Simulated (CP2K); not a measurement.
# C2H3F2Si (SMILES [H]/[C]=C\[SiH](F)F): AM1

What is the energy change on altering one bond length of C2H3F2Si at AM1? 

Program for the calculation: CP2K 2026.2.

4 further runs of the same task are left out: 1 that didn't finish, 3 set aside as unsound or not needed. Runs told in other sessions of the task aren't counted.

### 1 Starting point

The species is C2H3F2Si (8 atoms), meant as a doublet with charge 0. As SMILES, `[H]/[C]=C\[SiH](F)F`. The shape is that of a PBE0-D4/def2-TZVP optimisation. This is one conformer, not always the lowest.

Bond lengths: C1–C2 1.305 Å, C2–Si3 1.846 Å, Si3–F4 1.588 Å, Si3–F5 1.588 Å, C1–H6 1.082 Å, C2–H7 1.091 Å, Si3–H8 1.473 Å. Angles: C1–C2–Si3 118.6°, C2–Si3–F4 110.3°, C2–Si3–F5 110.3°, F4–Si3–F5 106.1°, C1–C2–H7 120.9°, Si3–C2–H7 120.5°, C2–C1–H6 137.0°, C2–Si3–H8 112.0°, F4–Si3–H8 109.0°, F5–Si3–H8 108.9°.

### 2 A single-point energy at AM1

qs.inp reads:

```
&GLOBAL
  PROJECT_NAME qs
  RUN_TYPE ENERGY
  PRINT_LEVEL MEDIUM
&END GLOBAL

&FORCE_EVAL
  METHOD Quickstep
  &DFT
    CHARGE 0
    MULTIPLICITY 2
    UNRESTRICTED_KOHN_SHAM T
    &QS
      METHOD AM1
      EPS_DEFAULT 1.0E-10
      &SE
        &COULOMB
          CUTOFF [angstrom] 50
          RC_RANGE [angstrom] 0
        &END COULOMB
        &EXCHANGE
          CUTOFF [angstrom] 50
          RC_RANGE [angstrom] 0
        &END EXCHANGE
      &END SE
    &END QS
    &POISSON
      PERIODIC NONE
      POISSON_SOLVER ANALYTIC
    &END POISSON
    &SCF
      SCF_GUESS ATOMIC
      EPS_SCF 1.0E-07
      MAX_SCF 100
      &DIAGONALIZATION
        ALGORITHM STANDARD
      &END DIAGONALIZATION
      &MIXING
        METHOD DIRECT_P_MIXING
        ALPHA 0.4
      &END MIXING
    &END SCF
    &PRINT
      &MOMENTS
        PERIODIC F
        REFERENCE COM
        MAX_MOMENT 1
      &END MOMENTS
      &MO ON
        ENERGIES T
        OCCUPATION_NUMBERS T
        NDIGITS 6
        &EACH
          QS_SCF 0
        &END EACH
        ADD_LAST NUMERIC
      &END MO
      &HIRSHFELD OFF
      &END HIRSHFELD
    &END PRINT
  &END DFT
  &SUBSYS
    &CELL
      ABC [angstrom] 15.7 14.4 16.2
      PERIODIC NONE
    &END CELL
    &COORD
      UNIT bohr
      C      1.6160938     0.8978089     2.8240067
      C      1.7927832     0.2263892     0.4571247
      Si    -1.1383710    -0.4548571    -1.3075015
      F     -1.0809233    -3.2559981    -2.3816218
      F     -1.3604138     1.3481306    -3.6955484
      H      0.1203756     1.2014879     4.1859323
      H      3.6311087     0.0697309    -0.4646837
      H     -3.4064203    -0.1402177     0.2766559
    &END COORD
    &TOPOLOGY
      &CENTER_COORDINATES
      &END CENTER_COORDINATES
    &END TOPOLOGY
  &END SUBSYS
&END FORCE_EVAL
```

On the command line:

```console
$ OMP_NUM_THREADS=1 cp2k.psmp -i qs.inp -o qs.out
```

Log:

```text
CP2K| version string:                                       CP2K version 2026.2
[...]
 GLOBAL| Method name                                                        CP2K
[...]
 GLOBAL| Run type                                                         ENERGY
[...]
                             - Atoms:                                          8
[...]
                             - Spherical basis functions:                     23
[...]
 Number of electrons:                                                         15
[...]
     1 P_Mix/Diag. 0.40E+00    0.0     0.42919113       -44.0643499185 -4.41E+01
[...]
    27 DIIS/Diag.  0.80E-07    0.0     0.00000005       -49.7214884355 -4.26E-14
  *** SCF run converged in    27 steps ***
  Core-core repulsion energy [eV]:                           1910.03394975463107
  Core Hamiltonian energy [eV]:                             -2259.65815176709702
  Two-electron integral energy [eV]:                        -2006.73261145088213
  Electronic energy [eV]:                                   -3263.02445749253775
  Total energy [eV]:                                        -1352.99050773790691
  Atomic reference energy [eV]:                              1347.34135912736565
  Heat of formation [kcal/mol]:                              -130.27247206435237
[...]
 SE_DIPOLE| Moment [Debye]          0.42193222      -0.37895254      -1.41263551
 SE_DIPOLE| Derivative [a.u.]       0.00000000       0.00000000       0.00000000
 ENERGY| Total FORCE_EVAL ( QS ) energy [hartree]            -49.721488435507041
[...]
```

It took 0.26 s on 1 thread of Arm Neoverse V2, shared host.

### 3 The distorted shape at the same level

calc.inp reads:

```
&GLOBAL
   PROJECT calc
   RUN_TYPE ENERGY
   PRINT_LEVEL MEDIUM
&END GLOBAL

&FORCE_EVAL
   METHOD Quickstep
   &DFT
      MULTIPLICITY 2
      LSD T
      &QS
         METHOD AM1
         EPS_DEFAULT 1.0E-10
         &SE
            &COULOMB
               CUTOFF [angstrom] 50
               RC_RANGE [angstrom] 0
            &END COULOMB
            &EXCHANGE
               CUTOFF [angstrom] 50
               RC_RANGE [angstrom] 0
            &END EXCHANGE
         &END SE
      &END QS
      &POISSON
         PERIODIC NONE
         POISSON_SOLVER ANALYTIC
      &END POISSON
      &SCF
         SCF_GUESS ATOMIC
         EPS_SCF 1.0E-07
         MAX_SCF 40
         &OT
            MINIMIZER CG
            PRECONDITIONER FULL_SINGLE_INVERSE
         &END OT
         &OUTER_SCF
            EPS_SCF 1.0E-07
            MAX_SCF 10
         &END OUTER_SCF
      &END SCF
      &PRINT
         &MOMENTS
            PERIODIC F
            REFERENCE COM
            MAX_MOMENT 1
         &END MOMENTS
         &MO_CUBES
            NLUMO 3
            NHOMO -1
            WRITE_CUBE F
         &END MO_CUBES
         &HIRSHFELD OFF
         &END HIRSHFELD
      &END PRINT
   &END DFT
   &SUBSYS
      &CELL
         ABC 15.7 15.2 16.2
         PERIODIC NONE
      &END CELL
      &COORD
         UNIT bohr
         C      1.5873681     2.2984663     3.3611009
         C      1.7640574     1.6270466     0.9942189
         Si    -1.1670967     0.9458004    -0.7704073
         F     -1.0809233    -3.2559981    -2.3816218
         F     -1.3891396     2.7487881    -3.1584542
         H      0.0916498     2.6021453     4.7230265
         H      3.6023830     1.4703883     0.0724105
         H     -3.4351460     1.2604398     0.8137501
      &END COORD
      &TOPOLOGY
         &CENTER_COORDINATES
         &END CENTER_COORDINATES
      &END TOPOLOGY
   &END SUBSYS
&END FORCE_EVAL
```

On the command line:

```console
$ OMP_NUM_THREADS=1 cp2k.psmp -i calc.inp -o calc.out
```

Log:

```text
CP2K| version string:                                       CP2K version 2026.2
[...]
 GLOBAL| Method name                                                        CP2K
[...]
 GLOBAL| Run type                                                         ENERGY
[...]
                             - Atoms:                                          8
[...]
                             - Spherical basis functions:                     23
[...]
 Number of electrons:                                                         15
[...]
     1 OT CG       0.80E-01    0.0     0.20236442       -44.5653940522 -4.46E+01
[...]
    19 OT CG       0.40E+00    0.0     0.00000006       -49.5793053300 -1.61E-12
  *** SCF run converged in    19 steps ***
  Core-core repulsion energy [eV]:                           1748.37141898376808
  Core Hamiltonian energy [eV]:                             -2248.26481000331660
  Two-electron integral energy [eV]:                        -1698.45623531548017
  Electronic energy [eV]:                                   -3097.49292766105646
  Total energy [eV]:                                        -1349.12150867728860
  Atomic reference energy [eV]:                              1347.34135912736565
  Heat of formation [kcal/mol]:                               -41.05122709640997
[...]
 SE_DIPOLE| Moment [Debye]          0.36398615      -2.66273729      -2.45988756
 SE_DIPOLE| Derivative [a.u.]       0.00000000       0.00000000       0.00000000
 *** WARNING in qs_scf_post_se.F:140 :: Printing of MO cube files not ***
 *** implemented for Semi-Empirical method.                           ***
 ENERGY| Total FORCE_EVAL ( QS ) energy [hartree]            -49.579305330045976
[...]
```

It took 1.6 s on 1 thread of Arm Neoverse V2, shared host.

### 4 Results

At AM1:

```
                                                          quantity            value
                                         first shape: total energy     -49.72149 Eh
                                        first shape: dipole moment           1.52 D
                   first shape: HOMO energy (highest over α and β)         -9.72 eV
                                    first shape: heat of formation  -130.3 kcal/mol
                                     distorted shape: total energy     -49.57931 Eh
                                    distorted shape: dipole moment           3.64 D
                                distorted shape: heat of formation   -41.1 kcal/mol
energy change with the Si3–F4 bond stretched from 1.588 to 2.382 Å         3.869 eV
```

**Reading.** With the Si3–F4 bond stretched from 1.588 to 2.382 Å the energy rises by 3.87 eV (373 kJ/mol). The first shape isn't relaxed at this level, so the change isn't measured from a minimum.
